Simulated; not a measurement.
# MoSe: a scan of the volume, part 2 of 2

This session on MoSe sets out to follow energy and moments against volume.

DFT PBE, scalar-relativistic, plane waves, PAW. Earlier steps stand in the parts before.

### 5 V/V0 = 0.96, start: antiferromagnetic, doubled cell, propagation vector (0, 1/2, 1/2)

File input.yaml:

```yaml
crystal:
  lattice:
    - [0.0, 2.8009174703, 2.8009174703]
    - [5.6018349406, 2.8009174703, 2.8009174703]
    - [5.6018349406, 5.6018349406, 0.0]
  atoms:
    - { symbol: Mo, position: [1.0, 0.0, 1.0], spin: 2.0 }
    - { symbol: Se, position: [0.25, 0.25, 0.0] }
    - { symbol: Mo, position: [1.0, 0.0, 0.5], spin: -2.0 }
    - { symbol: Se, position: [0.25, 0.25, 0.5] }
basis:
  ecutwfc: 420
kpoints:
  mp_grid: { grid: [12, 12, 6] }
hamiltonian:
  xc: pbe
scf:
  occupations: { method: gaussian, width: 0.1 }
  lower_state_search: "off"
output:
  forces: true
  stress: true
  eigenvalues: true
  populations: true
magnetization:
  spin_polarized: true
```

On the command line:

```bash
dft run input.yaml --threads 1 --pin off --max-ram 2560MiB --backend cpu --events-out ev --progress --plain --runs-dir out
```

The program printed, shortened:

```text
Warning: RAYON_NUM_THREADS=1 ignored (pool sized by the plan → 1); use --threads N
[...]
Pseudopotentials: kind: paw
Pseudopotential: Mo, paw, valence charge 14, recommended cutoff 420 eV (normal), Mo.paw
Pseudopotential: Se, paw, valence charge 16, recommended cutoff 420 eV (normal), Se.paw
Functional definition: PBE
[...]
Crystal: 4 atoms, lattice volume = 87.894 Å³
Basis set: ecut = 420 eV, 1715 PW (Γ), exchange–correlation on 54×96×108 points (8 copies of the dense FFT grid, shifted against one another)
Bands: 39, of which v1, the nominal top of the filled ones, is band 30 counted from 1 (29 counted from 0)
Symmetry: 8 space group operations
Space group: P-4m2 (ITA 115), of the structure as read, at distance tolerance 4.4e-5 Å
Magnetic group: BNS 115.290 (UNI 950), of the structure as read, at distance tolerance 4.4e-5 Å
k-points: 100 of 864 (time reversal used)
[...]
Starting moments: Σ|m| = 4 μB on 2 of 4 sites
Starting magnetic order: antiferromagnet; a translation exchanges its spin sublattices: spin-degenerate at every k-point
[...]
WARN: the starting moments were not kept: the SCF closed with an absolute magnetisation of 1.2e-4 μB, where they sum to 4 μB in size (2 sites). That is at most 0.1 of that sum. Measured as dr2_m measures the in/out step, that magnetisation stands 2.2e-9 eV from none, at or under the [...]
Per-site moments (μB) at R_I (Å): [(4.3215459947305366e-5, 1.0005870943131714), (2.804427519853142e-16, 1.0005870943131714), (-4.321545994730536e-5, 1.0005870943131714), (-2.8044455327005273e-16, 1.0005870943131714)]
Free energy (F): -20848.260195 eV
[...]
E sigma→0 (E₀):  -20848.247398 eV
Entropy (-TS):   -0.025595 eV (-6.399 meV/atom)
Fermi energy:    12.265212 eV
[...]
--- Forces (eV/Å), atoms counted from 1 ---
  atom   1  Mo     0.00000000     0.00000000    -0.00000000
  atom   2  Se     0.00000000     0.00000000     0.00000000
  atom   3  Mo     0.00000000     0.00000000    -0.00000000
  atom   4  Se    -0.00000000     0.00000000     0.00000000
[...]
--- Stress (GPa, compression-positive) ---
        2.833343      -0.000000      -0.000000
       -0.000000       2.833335       0.000000
       -0.000000       0.000000       2.833335
  P = ⅓ Tr σ = 2.8333 GPa (28.333 kbar)
--- Band table (eV; the first three rows and the last of 200) ---
[...]
--- Löwdin populations: 4 sites ---
  site symbol       q [e]    m [muB]
     0     Mo     13.9973     0.0001
     1     Se     15.8606    -0.0000
     2     Mo     13.9973    -0.0001
     3     Se     15.8606    -0.0000
  spilling = 0.004735 (of n_electrons = 60.000000)
```

Run time: 6.3 min. Hardware: 1 thread of Intel Xeon at 2.70GHz, shared host; peak memory 1.1 GiB.

Result: -5212.0618 eV/atom at zero smearing, pressure 2.83 GPa and no gap on the mesh. The moments have vanished. The log warns that the starting moments were lost.

### 6 V/V0 = 1.04, start: antiferromagnetic, doubled cell, propagation vector (0, 1/2, 1/2)

input.yaml, as its differences from that of step 5:

```diff
@@ -2,5 +2,5 @@
   lattice:
-    - [0.0, 2.8009174703, 2.8009174703]
-    - [5.6018349406, 2.8009174703, 2.8009174703]
-    - [5.6018349406, 5.6018349406, 0.0]
+    - [0.0, 2.8766543477, 2.8766543477]
+    - [5.7533086954, 2.8766543477, 2.8766543477]
+    - [5.7533086954, 5.7533086954, 0.0]
   atoms:
```

On the command line:

```bash
dft run input.yaml --threads 1 --pin off --max-ram 2560MiB --backend cpu --events-out ev --progress --plain --runs-dir out
```

The program printed, shortened:

```text
[...]
SCF converged after 15 iterations
Magnetization: 0.0000 μB (30.0000 up, 30.0000 down)
Absolute magnetization: 2.6090 μB (∫|ρ↑−ρ↓|, with the PAW one-centre terms)
Spin contamination: 0.9726 ħ² per cell (⟨S²⟩ above its minimum at these occupations)
Per-site moments (μB) at R_I (Å): [(0.8984627782928736, 1.027642993993751), (5.503501812973842e-16, 1.027642993993751), (-0.8984627782928735, 1.0276429939937508), (-5.980314029776152e-16, 1.0276429939937508)]
Free energy (F): -20848.248530 eV
[...]
E sigma→0 (E₀):  -20848.238101 eV
Entropy (-TS):   -0.020858 eV (-5.214 meV/atom)
Fermi energy:    11.113216 eV
[...]
--- Forces (eV/Å), atoms counted from 1 ---
  atom   1  Mo     0.00000000     0.00000000    -0.00000000
  atom   2  Se    -0.00000000     0.00000000    -0.00000000
  atom   3  Mo     0.00000000     0.00000000    -0.00000000
  atom   4  Se     0.00000000     0.00000000     0.00000000
[...]
--- Stress (GPa, compression-positive) ---
       -3.493081      -0.000000       0.000000
       -0.000000      -3.431401       0.000000
        0.000000       0.000000      -3.431401
  P = ⅓ Tr σ = -3.4520 GPa (-34.520 kbar)
--- Band table (eV; the first three rows and the last of 200) ---
[...]
--- Löwdin populations: 4 sites ---
  site symbol       q [e]    m [muB]
     0     Mo     13.8759     1.2887
     1     Se     15.9792     0.0000
     2     Mo     13.8759    -1.2887
     3     Se     15.9792     0.0000
  spilling = 0.004829 (of n_electrons = 60.000000)
```

It took 49 s on 1 thread of Intel Xeon at 2.70GHz, shared host; peak memory 0.66 GiB.

Read-out: -5212.0595 eV/atom at zero smearing, pressure -3.45 GPa and no gap on the mesh. Site moments in spheres: Mo +0.90, Mo -0.90 μB; cell moment 0.00 μB.

### 7 V/V0 = 1.1, start: antiferromagnetic, doubled cell, propagation vector (0, 1/2, 1/2)

input.yaml, as its differences from that of step 6:

```diff
@@ -2,5 +2,5 @@
   lattice:
-    - [0.0, 2.8766543477, 2.8766543477]
-    - [5.7533086954, 2.8766543477, 2.8766543477]
-    - [5.7533086954, 5.7533086954, 0.0]
+    - [0.0, 2.9309436116, 2.9309436116]
+    - [5.8618872232, 2.9309436116, 2.9309436116]
+    - [5.8618872232, 5.8618872232, 0.0]
   atoms:
```

On the command line:

```bash
dft run input.yaml --threads 1 --pin off --max-ram 2560MiB --backend cpu --events-out ev --progress --plain --runs-dir out
```

The program printed, shortened:

```text
[...]
SCF converged after 14 iterations
Magnetization: 0.0000 μB (30.0000 up, 30.0000 down)
Absolute magnetization: 3.3305 μB (∫|ρ↑−ρ↓|, with the PAW one-centre terms)
Spin contamination: 1.2885 ħ² per cell (⟨S²⟩ above its minimum at these occupations)
Per-site moments (μB) at R_I (Å): [(1.1648715423451286, 1.0470370451909408), (2.1129883724497538e-16, 1.0470370451909408), (-1.1648715423451284, 1.0470370451909408), (-3.0793344137415194e-16, 1.0470370451909408)]
Free energy (F): -20848.068455 eV
[...]
E sigma→0 (E₀):  -20848.059175 eV
Entropy (-TS):   -0.018560 eV (-4.640 meV/atom)
Fermi energy:    10.331162 eV
[...]
--- Forces (eV/Å), atoms counted from 1 ---
  atom   1  Mo     0.00000000     0.00000000    -0.00000000
  atom   2  Se     0.00000000    -0.00000000     0.00000000
  atom   3  Mo     0.00000000     0.00000000    -0.00000000
  atom   4  Se    -0.00000000    -0.00000000    -0.00000000
[...]
--- Stress (GPa, compression-positive) ---
       -6.912135      -0.000000      -0.000000
       -0.000000      -6.738707       0.000000
        0.000000       0.000000      -6.738707
  P = ⅓ Tr σ = -6.7965 GPa (-67.965 kbar)
--- Band table (eV; the first three rows and the last of 200) ---
[...]
--- Löwdin populations: 4 sites ---
  site symbol       q [e]    m [muB]
     0     Mo     13.8063     1.6369
     1     Se     16.0504    -0.0000
     2     Mo     13.8063    -1.6369
     3     Se     16.0504    -0.0000
  spilling = 0.004778 (of n_electrons = 60.000000)
```

Run time: 50 s. Hardware: 1 thread of Intel Xeon at 2.70GHz, shared host; peak memory 0.67 GiB.

This run gives -5212.0148 eV/atom at zero smearing, pressure -6.80 GPa and no gap on the mesh. Site moments in spheres: Mo +1.16, Mo -1.16 μB; cell moment 0.00 μB.

### 8 V/V0 = 1.18, start: antiferromagnetic, doubled cell, propagation vector (0, 1/2, 1/2)

input.yaml, as its differences from that of step 7:

```diff
@@ -2,5 +2,5 @@
   lattice:
-    - [0.0, 2.9309436116, 2.9309436116]
-    - [5.8618872232, 2.9309436116, 2.9309436116]
-    - [5.8618872232, 5.8618872232, 0.0]
+    - [0.0, 3.0003406808, 3.0003406808]
+    - [6.0006813615, 3.0003406808, 3.0003406808]
+    - [6.0006813615, 6.0006813615, 0.0]
   atoms:
```

On the command line:

```bash
dft run input.yaml --threads 1 --pin off --max-ram 2560MiB --backend cpu --events-out ev --progress --plain --runs-dir out
```

The program printed, shortened:

```text
[...]
SCF converged after 15 iterations
Magnetization: 0.0000 μB (30.0000 up, 30.0000 down)
Absolute magnetization: 4.4224 μB (∫|ρ↑−ρ↓|, with the PAW one-centre terms)
Spin contamination: 1.7815 ħ² per cell (⟨S²⟩ above its minimum at these occupations)
Per-site moments (μB) at R_I (Å): [(1.575773325469047, 1.07182814044013), (-3.9517448651422526e-17, 1.0718281404401298), (-1.575773325469047, 1.0718281404401298), (8.956169042242349e-17, 1.07182814044013)]
Free energy (F): -20847.697480 eV
[...]
E sigma→0 (E₀):  -20847.688096 eV
Entropy (-TS):   -0.018768 eV (-4.692 meV/atom)
Fermi energy:    9.404753 eV
[...]
--- Forces (eV/Å), atoms counted from 1 ---
  atom   1  Mo     0.00000000     0.00000000    -0.00000000
  atom   2  Se    -0.00000000     0.00000000     0.00000000
  atom   3  Mo    -0.00000000     0.00000000    -0.00000000
  atom   4  Se     0.00000000     0.00000000     0.00000000
[...]
--- Stress (GPa, compression-positive) ---
       -9.308168       0.000000       0.000000
        0.000000      -8.928598       0.000000
       -0.000000       0.000000      -8.928598
  P = ⅓ Tr σ = -9.0551 GPa (-90.551 kbar)
--- Band table (eV; the first three rows and the last of 200) ---
[...]
--- Löwdin populations: 4 sites ---
  site symbol       q [e]    m [muB]
     0     Mo     13.7102     2.1630
     1     Se     16.1488    -0.0000
     2     Mo     13.7102    -2.1630
     3     Se     16.1488    -0.0000
  spilling = 0.004699 (of n_electrons = 60.000000)
```

It took 59 s on 1 thread of Intel Xeon at 2.70GHz, shared host; peak memory 0.74 GiB.

Result: -5211.9220 eV/atom at zero smearing, pressure -9.06 GPa and no gap on the mesh. Site moments in spheres: Mo +1.58, Mo -1.58 μB; cell moment 0.00 μB.

### 9 What the volume changes

The cell is scaled evenly at fixed fractional positions; V0 is the volume of the base cell. Start: antiferromagnetic, doubled cell, propagation vector (0, 1/2, 1/2). Site moments are spin moments in atom-centred spheres that scale with the neighbour distance.

| V/V0 | energy above the lowest (meV/atom) | pressure (GPa) | cell moment (μB) | site moments (μB) |
| --- | --- | --- | --- | --- |
| 0.80 | 391 | 35.6 | 0.00 | none over 0.05 |
| 0.86 | 158 | 19.8 | 0.00 | none over 0.05 |
| 0.92 | 40.0 | 8.5 | 0.00 | none over 0.05 |
| 0.96 | 8.50 | 2.8 | 0.00 | none over 0.05 |
| 1.00 | 0.00 | -0.3 | 0.00 | Mo +0.72, Mo -0.72 |
| 1.04 | 10.8 | -3.5 | 0.00 | Mo +0.90, Mo -0.90 |
| 1.10 | 55.6 | -6.8 | 0.00 | Mo +1.17, Mo -1.17 |
| 1.18 | 148 | -9.1 | 0.00 | Mo +1.58, Mo -1.58 |

### 10 What came out

What follows sums up all 2 parts.

| quantity | value |
| --- | --- |
| lowest point, start “antiferromagnetic, doubled cell, propagation vector (0, 1/2, 1/2)” | V/V0 = 1.00 |

In words: For the start “antiferromagnetic, doubled cell, propagation vector (0, 1/2, 1/2)” the lowest point lies at V/V0 = 1.00. The pressure passes through zero near V/V0 = 0.996, about 22.80 Å³/atom. The moments vanish at V/V0 = 0.96 and below and stand from 1.00 up, reaching 1.58 μB: expansion narrows the bands and favours magnetism.
